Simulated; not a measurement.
# Rb3Ru: a trial structure relaxed, part 2 of 2

Where does Rb3Ru go from the start given, anti-BiF3 (D0_3) type (Fm-3m, No. 225)?

DFT PBE, scalar-relativistic, plane waves, PAW. The steps go on from the part before.

## Step 4: Relaxation repeated from the new cell

Contents of input.yaml:

```yaml
crystal:
  lattice:
    - [0.0, 4.3629255547, 4.3629255547]
    - [4.3629255547, 0.0, 4.3629255547]
    - [4.3629255547, 4.3629255547, 0.0]
  atoms:
    - { symbol: Rb, position: [0.5, 0.5, 0.5] }
    - { symbol: Rb, position: [0.25, 0.25, 0.25] }
    - { symbol: Rb, position: [0.75, 0.75, 0.75] }
    - { symbol: Ru, position: [0.0, 0.0, 0.0] }
basis:
  ecutwfc: 420
kpoints:
  mp_grid: { grid: [10, 10, 10] }
hamiltonian:
  xc: pbe
scf:
  occupations: { method: gaussian, width: 0.1 }
output:
  forces: true
  stress: true
  eigenvalues: true
  write_density: true
  write_potential: true
  elf: true
  volumetric_format: npy
relax:
  adjacent_minimum: "off"
  f_tol: 0.01
  max_steps: 80
  cell: { stress_tol: 0.05 }
```

Run with:

```
dft run input.yaml --threads 1 --pin off --max-ram 2560MiB --backend cpu --events-out ev --progress --plain --runs-dir out
```

The program printed, shortened:

```text
Warning: RAYON_NUM_THREADS=1 ignored (pool sized by the plan → 1); use --threads N
[...]
Pseudopotentials: kind: paw
Pseudopotential: Rb, paw, valence charge 9, recommended cutoff 420 eV (normal), Rb.paw
Pseudopotential: Ru, paw, valence charge 16, recommended cutoff 420 eV (normal), Ru.paw
Functional definition: PBE
[...]
Crystal: 4 atoms, lattice volume = 166.098 Å³
Basis set: ecut = 420 eV, 3287 PW (Γ), exchange–correlation on 90×90×90 points (8 copies of the dense FFT grid, shifted against one another)
Bands: 26, of which v1, the nominal top of the filled ones, is band 22 counted from 1 (21 counted from 0)
Symmetry: 48 space group operations
Space group: Fm-3m (ITA 225), of the structure as read, at distance tolerance 5.5e-5 Å
k-points: 47 of 1000
[...]
SCF iter   1: F=—  HF=-15675.888284 eV  |F-HF|=—  |Δ(HF+E_count)|=         —  Δρ=6.33e-3  dr2=1.62e-1  ethr=1.77e-3  ⟨swp⟩=6.2  Hψ=5409  notcnv=0
[...]
  atom   3  Rb    -0.00000000     0.00000000    -0.00000000
  atom   4  Ru     0.00000000    -0.00000000    -0.00000000
[...]
--- Stress (GPa, compression-positive) ---
        0.040675       0.000000       0.000000
        0.000000       0.040675      -0.000000
        0.000000      -0.000000       0.040675
  P = ⅓ Tr σ = 0.0407 GPa (0.407 kbar)
--- Band table (eV; the first three rows and the last of 47) ---
[... band rows left out ...]
[...]
--- Relaxed structure (1 steps of the walk, 1 accepted, 1 SCFs on fresh bases) ---
  F+E_penalty+E_count = -15675.88032412 eV   max|allowed force component| = 2.891e-18 eV/Å   (the final SCF, on the basis selected at the relaxed cell)
  cell:  # Å, volume = 166.0976 Å³
    - [0.0, 4.3629255547, 4.3629255547]
    - [4.3629255547, 0.0, 4.3629255547]
    - [4.3629255547, 4.3629255547, 0.0]
  atoms:
    - { symbol: Rb, position: [0.5, 0.5, 0.5] }
    - { symbol: Rb, position: [0.25, 0.25, 0.25] }
    - { symbol: Rb, position: [0.7500000000000001, 0.7500000000000001, 0.7500000000000001] }
    - { symbol: Ru, position: [0.0, 0.0, 0.0] }
```

It took 31 s on 1 thread of Intel Xeon Platinum 8259CL at 2.50GHz (Skylake/Cascade Lake), shared host; peak memory 0.56 GiB.

The steps of the relaxation:

| step | energy from step 1 (eV/cell) | largest force component (eV/Å) | pressure (GPa) | volume (Å³) |
| --- | --- | --- | --- | --- |
| 1 | 0.0000 | 0.0000 | 0.04 | 166.10 |
| 2 | 0.0000 | 0.0000 | 0.04 | 166.10 |

Step 1 is the start. Step 2 repeats the geometry before it on a plane-wave basis chosen anew for that cell, so its energy need not be comparable with the rows above.

Lengths and angles in the start's conventional setting:

|  | before | after | change |
| --- | --- | --- | --- |
| a (Å) | 8.726 | 8.726 | 0.0 % |
| b (Å) | 8.726 | 8.726 | 0.0 % |
| c (Å) | 8.726 | 8.726 | 0.0 % |
| volume (Å³/atom) | 41.52 | 41.52 | 0.0 % |
| shortest distance (Å) | 3.778 | 3.778 | 0.0 % |
| space group (0.01 Å) | Fm-3m | Fm-3m | same |

Forces and stress were held to the start's 48 operations: a distortion of lower symmetry was not tested.

The maps below are laid out on this run's own conventional cell (a, b, c = 8.726, 8.726, 8.726 Å).

Density in a lattice plane of the grid's cell (edges 8.73 and 8.73 Å, at 0.000 of the third edge), which holds Rb and Ru.

Values in e/Å³, 12 rows by 12 columns:
```
 3.00  0.64  0.10  0.04  0.05  0.56  1.52  0.56  0.05  0.04  0.10  0.64
 0.15  0.10  0.05  0.03  0.02  0.05  0.09  0.05  0.02  0.03  0.05  0.10
 0.04  0.04  0.03  0.02  0.03  0.04  0.04  0.04  0.03  0.02  0.03  0.04
 0.09  0.05  0.02  0.03  0.05  0.10  0.15  0.10  0.05  0.03  0.02  0.05
 1.52  0.56  0.05  0.04  0.10  0.64  3.00  0.64  0.10  0.04  0.05  0.56
 0.90  1.52  0.09  0.04  0.15  3.00 10.17  3.00  0.15  0.04  0.09  1.52
 1.52  0.56  0.05  0.04  0.10  0.64  3.00  0.64  0.10  0.04  0.05  0.56
 0.09  0.05  0.02  0.03  0.05  0.10  0.15  0.10  0.05  0.03  0.02  0.05
 0.04  0.04  0.03  0.02  0.03  0.04  0.04  0.04  0.03  0.02  0.03  0.04
 0.15  0.10  0.05  0.03  0.02  0.05  0.09  0.05  0.02  0.03  0.05  0.10
 3.00  0.64  0.10  0.04  0.05  0.56  1.52  0.56  0.05  0.04  0.10  0.64
10.17  3.00  0.15  0.04  0.09  1.52  0.90  1.52  0.09  0.04  0.15  3.00
```
Columns run along the first of these edges and rows up along the second, over one cell in 12 and 12 even steps from the bottom left corner. Atoms in the plane (fractional): Rb at (0.00, 0.50), Rb at (0.50, 0.00), Ru at (0.00, 0.00), Ru at (0.50, 0.50).

ELF in the same plane.

Ten even steps from '0' (0.01) to '9' (0.86):
```
775334201799699710243357
542233200379997300233224
333332100013431000123333
444321000000000000012344
222210001222222210001222
000000012344444321000000
431000123333333332100013
997300233224542233200379
699710243357775334201799
059820243366166334202895
699710243357775334201799
997300233224542233200379
431000123333333332100013
000000012344444321000000
222210001222222210001222
444321000000000000012344
333332100013431000123333
542233200379997300233224
775334201799699710243357
166334202895059820243366
```
Columns run along the first of these edges and rows up along the second, over one cell in 24 and 20 even steps from the bottom left corner. Atoms in the plane (fractional): Rb at (0.00, 0.50), Rb at (0.50, 0.00), Ru at (0.00, 0.00), Ru at (0.50, 0.50).

Both are smooth fields of the valence electrons: close to the nuclei they are not physical.

## Step 5: A further run, with the input changed

input.yaml, as its differences from that of step 4:

```diff
@@ -18,14 +18,6 @@
   occupations: { method: gaussian, width: 0.1 }
+  max_iter: 100
 output:
-  forces: true
+  forcess: true
+  eigenvalues: true
   stress: true
-  eigenvalues: true
-  write_density: true
-  write_potential: true
-  elf: true
-  volumetric_format: npy
-relax:
-  adjacent_minimum: "off"
-  f_tol: 0.01
-  max_steps: 80
-  cell: { stress_tol: 0.05 }
```

Run with:

```
dft run input.yaml --threads 1 --pin off --max-ram 2560MiB --backend cpu --events-out ev --progress --plain --runs-dir out
```

The program printed:

```text
Error: YAML parse error: error: line 21 column 3: unknown field `forcess`, expected one of write_density, write_potential, write_potential_components, volumetric_format, write_bands, fatbands, populations, hubbard, elf, band_densities, bader, dos, optics, efg, charged_corrections, wannier, polarization, topological_invariants, transmission, current_voltage, crpa, pair_interaction, rpa_energy, embedding, core_levels, xc_energy_on_converged_density, boltztrap, local_orbitals, orbitals, eigenstates, states_by_energy, atomic_orbital_hamiltonian, active_space, given_orbital_levels, support_matrices, forces, stress, cutoff_correction, eigenvalues, band_residual_tolerance, publish_guard_bands
  --> <input>:21:3
   |
19 |   max_iter: 100
20 | output:
21 |   forcess: true
   |   ^ unknown field `forcess`, expected one of write_density, write_potential, write_potential_components, volumetric_format, write_bands, fatbands, populations, hubbard, elf, band_densities, bader, dos, optics, efg, charged_corrections, wannier, polarization, topological_invariants, transmission, current_voltage, crpa, pair_interaction, rpa_energy, embedding, core_levels, xc_energy_on_converged_density, boltztrap, local_orbitals, orbitals, eigenstates, states_by_energy, atomic_orbital_hamiltonian, active_space, given_orbital_levels, support_matrices, forces, stress, cutoff_correction, eigenvalues, band_residual_tolerance, publish_guard_bands
22 |   eigenvalues: true
23 |   stress: true
   |
```

Wall time 0.04 s (1 thread of Intel Xeon Platinum 8259CL at 2.50GHz (Skylake/Cascade Lake), shared host); peak memory 0.03 GiB.

## Step 6: Reading the log

Nothing was computed: the input was turned down at the start. The line that matters: «line 21 column 3: unknown field `forcess`, expected one of write_density, write_potential, write_potential_components, volumetric_format, ...»

In the input, output.forcess is true. A key is misspelt, and the program accepts no key that it doesn't know.

Remedy: spell the key as the program lists it.

## Step 7: Stability test: the unmoved cell on a coarse mesh

Contents of input.yaml:

```yaml
crystal:
  lattice:
    - [0.0, -4.3629255547, -4.3629255547]
    - [-4.3629255547, 0.0, -4.3629255547]
    - [4.3629255547, 4.3629255547, -8.7258511094]
  atoms:
    - { symbol: Rb, position: [0.25, 0.25, 0.25] }
    - { symbol: Rb, position: [0.75, 0.75, 0.75] }
    - { symbol: Rb, position: [0.625, 0.625, 0.125] }
    - { symbol: Rb, position: [0.125, 0.125, 0.625] }
    - { symbol: Rb, position: [0.875, 0.875, 0.375] }
    - { symbol: Rb, position: [0.375, 0.375, 0.875] }
    - { symbol: Ru, position: [0.0, 0.0, 0.0] }
    - { symbol: Ru, position: [0.5, 0.5, 0.5] }
basis:
  ecutwfc: 420
kpoints:
  mp_grid: { grid: [6, 6, 6] }
hamiltonian:
  xc: pbe
scf:
  occupations: { method: gaussian, width: 0.1 }
output:
  forces: true
  stress: true
  eigenvalues: true
```

Run with:

```
dft run input.yaml --threads 1 --pin off --max-ram 2560MiB --backend cpu --events-out ev --progress --plain --runs-dir out
```

The program printed, shortened:

```text
Warning: RAYON_NUM_THREADS=1 ignored (pool sized by the plan → 1); use --threads N
[...]
[... 4 set-up lines as earlier in the session ...]
[...]
Crystal: 8 atoms, lattice volume = 332.195 Å³
Basis set: ecut = 420 eV, 6501 PW (Γ), exchange–correlation on 90×90×144 points (8 copies of the dense FFT grid, shifted against one another)
Bands: 52, of which v1, the nominal top of the filled ones, is band 43 counted from 1 (42 counted from 0)
Symmetry: 24 space group operations
Space group: Fm-3m (ITA 225), of the structure as read, at distance tolerance 6.9e-5 Å
k-points: 32 of 216
[...]
SCF iter   1: F=—  HF=-31351.775432 eV  |F-HF|=—  |Δ(HF+E_count)|=         —  Δρ=6.32e-3  dr2=3.19e-1  ethr=1.77e-3  ⟨swp⟩=10.4  Hψ=7045  notcnv=0
[...]
SCF converged after 9 iterations
Free energy (F): -31351.762250 eV
[...]
E sigma→0 (E₀):  -31351.666913 eV
Entropy (-TS):   -0.190674 eV (-23.834 meV/atom)
Fermi energy:    5.851996 eV
[...]
--- Forces (eV/Å), atoms counted from 1 ---
  atom   1  Rb     0.00000000     0.00000000     0.00000000
  atom   2  Rb     0.00000000     0.00000000     0.00000000
  atom   3  Rb    -0.00008110    -0.00008110     0.00008110
  atom   4  Rb    -0.00008110    -0.00008110     0.00008110
  atom   5  Rb     0.00008110     0.00008110    -0.00008110
  atom   6  Rb     0.00008110     0.00008110    -0.00008110
  atom   7  Ru    -0.00000000     0.00000000    -0.00000000
  atom   8  Ru    -0.00000000    -0.00000000    -0.00000000
[...]
--- Stress (GPa, compression-positive) ---
        0.043912      -0.000089       0.000089
       -0.000089       0.043912       0.000089
        0.000089       0.000089       0.043912
  P = ⅓ Tr σ = 0.0439 GPa (0.439 kbar)
--- Band table (eV; the first three rows and the last of 32) ---
[...]
```

It took 57 s on 1 thread of Intel Xeon Platinum 8259CL at 2.50GHz (Skylake/Cascade Lake), shared host; peak memory 0.78 GiB.

The cell is 2 times the relaxed one, so that distortions of longer period can show.

## Step 8: Rattled and relaxed without symmetry

Atoms are moved at random (σ = 0.1 Å a coordinate) and the cell is strained at random by about 1.5 %.

Contents of input.yaml:

```yaml
crystal:
  lattice:
    - [-0.0170292231, -4.297913488, -4.3435586873]
    - [-4.4932431192, -0.0596764263, -4.300911484]
    - [4.6679441297, 4.3446728887, -8.7168475522]
  atoms:
    - { symbol: Rb, position: [0.2271489315, 0.2653178002, 0.2490264037] }
    - { symbol: Rb, position: [0.765014694, 0.7270289182, 0.7424033784] }
    - { symbol: Rb, position: [0.6145261681, 0.6574996054, 0.1287604071] }
    - { symbol: Rb, position: [0.1150690667, 0.0923906297, 0.6306721981] }
    - { symbol: Rb, position: [0.8632492166, 0.9028963539, 0.3666084188] }
    - { symbol: Rb, position: [0.4087949901, 0.3481508333, 0.8875808875] }
    - { symbol: Ru, position: [0.0189364125, -0.0024195733, -0.0055599154] }
    - { symbol: Ru, position: [0.4872605205, 0.5091354325, 0.5005082218] }
basis:
  ecutwfc: 420
kpoints:
  mp_grid: { grid: [6, 6, 6] }
hamiltonian:
  xc: pbe
scf:
  occupations: { method: gaussian, width: 0.1 }
output:
  forces: true
  stress: true
  eigenvalues: true
relax:
  adjacent_minimum: "off"
  f_tol: 0.015
  max_steps: 120
  cell: { stress_tol: 0.15 }
```

Run with:

```
dft run input.yaml --threads 1 --pin off --max-ram 2560MiB --backend cpu --events-out ev --progress --plain --runs-dir out
```

The program printed:

```text
Warning: RAYON_NUM_THREADS=1 ignored (pool sized by the plan → 1); use --threads N
[... 9 set-up lines as earlier in the session ...]
Crystal: 8 atoms, lattice volume = 337.879 Å³
Basis set: ecut = 420 eV, 6583 PW (Γ), exchange–correlation on 90×90×150 points (8 copies of the dense FFT grid, shifted against one another)
Bands: 52, of which v1, the nominal top of the filled ones, is band 43 counted from 1 (42 counted from 0)
Symmetry: 1 space group operations
Space group: P1 (ITA 1), of the structure as read, at distance tolerance 7.0e-5 Å
k-points: 112 of 216 (time reversal used)
[... 8 set-up lines as earlier in the session ...]
SCF iter   1: F=—  HF=-31351.692920 eV  |F-HF|=—  |Δ(HF+E_count)|=         —  Δρ=6.42e-3  dr2=3.36e-1  ethr=1.77e-3  ⟨swp⟩=10.2  Hψ=25317  notcnv=0
preconditioner: auto → Kerker (q_TF=auto, 2.172 Å⁻¹)  [metal: Δε(μ)=0.069 eV  Ē_g=9.166 eV  σ=0.100 eV  W_gap=0.34  n_scr=60 (ndim 8)  ℏωp=15.4 eV  f_vac=0.000  D(μ)=38.01/eV (n_scr^D=526)]
SCF iter   2: F=—  HF=-31351.684031 eV  |F-HF|=—  |Δ(HF+E_count)|=   8.89e-3  Δρ=2.75e-3  dr2=5.62e-2  ethr=3.91e-4  ⟨swp⟩=1.0  Hψ=6722  notcnv=0
SCF iter   3: F=—  HF=-31351.682677 eV  |F-HF|=—  |Δ(HF+E_count)|=   1.35e-3  Δρ=2.85e-3  dr2=1.72e-2  ethr=6.54e-5  ⟨swp⟩=1.8  Hψ=5859  notcnv=0
SCF iter   4: F=—  HF=-31351.681317 eV  |F-HF|=—  |Δ(HF+E_count)|=   1.36e-3  Δρ=7.15e-4  dr2=2.34e-3  ethr=2.00e-5  ⟨swp⟩=1.1  Hψ=5625  notcnv=0
SCF iter   5: F=—  HF=-31351.681220 eV  |F-HF|=—  |Δ(HF+E_count)|=   9.66e-5  Δρ=5.06e-4  dr2=6.01e-4  ethr=2.73e-6  ⟨swp⟩=2.0  Hψ=6818  notcnv=0
SCF iter   6: F=—  HF=-31351.681172 eV  |F-HF|=—  |Δ(HF+E_count)|=   4.87e-5  Δρ=3.13e-4  dr2=2.79e-4  ethr=6.99e-7  ⟨swp⟩=1.0  Hψ=5617  notcnv=0
SCF iter   7: F=—  HF=-31351.681148 eV  |F-HF|=—  |Δ(HF+E_count)|=   2.38e-5  Δρ=1.13e-4  dr2=4.14e-5  ethr=3.25e-7  ⟨swp⟩=1.0  Hψ=5618  notcnv=0
SCF iter   8: F=—  HF=-31351.681397 eV  |F-HF|=—  |Δ(HF+E_count)|=   2.49e-4  Δρ=9.79e-5  dr2=2.12e-5  ethr=4.82e-8  ⟨swp⟩=1.4  Hψ=7559  notcnv=0
SCF iter   9: F=—  HF=-31351.681396 eV  |F-HF|=—  |Δ(HF+E_count)|=   6.58e-7  Δρ=2.79e-5  dr2=3.55e-6  ethr=2.46e-8  ⟨swp⟩=1.9  Hψ=5922  notcnv=0
SCF iter  10: F=—  HF=-31351.681396 eV  |F-HF|=—  |Δ(HF+E_count)|=   3.16e-7  Δρ=3.39e-5  dr2=2.16e-6  ethr=4.13e-9  ⟨swp⟩=2.1  Hψ=6641  notcnv=0
[... 4 lines left out ...]
SCF 1 converged in 14 iterations: F = -31351.681396 eV  dr2 = 8.53e-9
relax step   1: F+E_penalty+E_count = -31351.68139618 eV  Δ(F+E_penalty+E_count) = +0.000e0 eV  max|allowed force component| = 1.887e-1 eV/Å  Δτ_max = 0.0000 Å  P = -0.035 GPa  Ω = 337.879 Å³  (14 SCF iters, dr2 threshold 1.00e-7 eV, accepted)
Crystal: 8 atoms, lattice volume = 336.959 Å³
Basis set: ecut = 420 eV, 6577 PW (Γ), exchange–correlation on 90×90×150 points (8 copies of the dense FFT grid, shifted against one another)
[... 2 set-up lines as earlier in the session ...]
[... 2 lines left out ...]
preconditioner: auto → Kerker (q_TF=auto, 2.173 Å⁻¹)  [metal: Δε(μ)=0.015 eV  Ē_g=9.165 eV  σ=0.100 eV  W_gap=0.08  n_scr=60 (ndim 8)  ℏωp=15.4 eV  f_vac=0.000  D(μ)=37.03/eV (n_scr^D=516)]
[... 11 lines left out ...]
SCF 2 converged in 12 iterations: F = -31351.730586 eV  dr2 = 3.40e-7
relax step   2: F+E_penalty+E_count = -31351.73058629 eV  Δ(F+E_penalty+E_count) = -4.919e-2 eV  max|allowed force component| = 1.146e-1 eV/Å  Δτ_max = 0.0654 Å  P = -0.035 GPa  Ω = 336.959 Å³  energy of the carried Pulay correction = +2.934e-5 eV  (12 SCF iters, dr2 threshold 8.00e-7 eV, accepted)
Crystal: 8 atoms, lattice volume = 335.298 Å³
Basis set: ecut = 420 eV, 6555 PW (Γ), exchange–correlation on 90×90×150 points (8 copies of the dense FFT grid, shifted against one another)
[... 2 lines left out ...]
preconditioner: auto → Kerker (q_TF=auto, 2.175 Å⁻¹)  [metal: Δε(μ)=0.003 eV  Ē_g=9.169 eV  σ=0.100 eV  W_gap=0.02  n_scr=60 (ndim 8)  ℏωp=15.4 eV  f_vac=0.000  D(μ)=36.69/eV (n_scr^D=508)]
[... 2 lines left out ...]
SCF iter   4: F=—  HF=-31351.760258 eV  |F-HF|=—  |Δ(HF+E_count)|=   4.59e-3  Δρ=9.88e-4  dr2=3.98e-3  ethr=6.12e-5  ⟨swp⟩=1.0  Hψ=5824  notcnv=0
SCF iter   5: F=—  HF=-31351.760398 eV  |F-HF|=—  |Δ(HF+E_count)|=   1.40e-4  Δρ=1.24e-3  dr2=7.44e-3  ethr=4.63e-6  ⟨swp⟩=2.0  Hψ=10761  notcnv=0
SCF iter   6: F=—  HF=-31351.760184 eV  |F-HF|=—  |Δ(HF+E_count)|=   2.14e-4  Δρ=4.82e-4  dr2=1.62e-3  ethr=4.63e-6  ⟨swp⟩=1.0  Hψ=5824  notcnv=0
SCF iter   7: F=—  HF=-31351.760154 eV  |F-HF|=—  |Δ(HF+E_count)|=   3.03e-5  Δρ=3.09e-4  dr2=2.01e-4  ethr=1.88e-6  ⟨swp⟩=1.0  Hψ=5824  notcnv=0
SCF iter   8: F=—  HF=-31351.760399 eV  |F-HF|=—  |Δ(HF+E_count)|=   2.45e-4  Δρ=2.14e-4  dr2=1.61e-4  ethr=2.34e-7  ⟨swp⟩=1.0  Hψ=5824  notcnv=0
SCF iter   9: F=—  HF=-31351.760394 eV  |F-HF|=—  |Δ(HF+E_count)|=   5.75e-6  Δρ=4.75e-5  dr2=1.24e-5  ethr=1.87e-7  ⟨swp⟩=1.0  Hψ=5824  notcnv=0
SCF iter  10: F=—  HF=-31351.760396 eV  |F-HF|=—  |Δ(HF+E_count)|=   2.06e-6  Δρ=9.04e-5  dr2=1.33e-5  ethr=1.45e-8  ⟨swp⟩=2.0  Hψ=7176  notcnv=0
SCF iter  11: F=—  HF=-31351.760395 eV  |F-HF|=—  |Δ(HF+E_count)|=   5.34e-7  Δρ=6.66e-5  dr2=7.30e-6  ethr=1.45e-8  ⟨swp⟩=2.0  Hψ=7676  notcnv=0
SCF iter  12: F=—  HF=-31351.760395 eV  |F-HF|=—  |Δ(HF+E_count)|=   5.76e-7  Δρ=2.86e-5  dr2=1.67e-6  ethr=8.49e-9  ⟨swp⟩=1.0  Hψ=5824  notcnv=0
SCF iter  13: F=—  HF=-31351.760395 eV  |F-HF|=—  |Δ(HF+E_count)|=   1.90e-8  Δρ=2.41e-5  dr2=9.66e-7  ethr=9.30e-10  ⟨swp⟩=7.2  Hψ=21098  notcnv=0
```

Run time: 16 min. Hardware: 1 thread of Intel Xeon Platinum 8259CL at 2.50GHz (Skylake/Cascade Lake), shared host.

The run hit its time limit, so its numbers aren't used.

## Step 9: Results

What follows sums up all 2 parts. Changes of volume or cell count from the first structure of part 1.

Formation energies count from the elements, computed with the same settings in runs not shown here.

```
                          quantity                                                                      value
               cell (conventional)  a = 8.726 Å, b = 8.726 Å, c = 8.726 Å, α = 90.00°, β = 90.00°, γ = 90.00°
                       space group                                                            Fm-3m (No. 225)
                            volume                                                              41.52 Å³/atom
                   gap on the mesh                                                               none (metal)
formation energy from the elements                                                             +1.226 eV/atom
```

**Reading.** The space group stayed Fm-3m, and from the first guess the volume went from 38.87 to 41.52 Å³/atom. The formation energy of +1.23 eV/atom is positive, so the elements lie lower than this structure; another structure of the compound can lie lower.
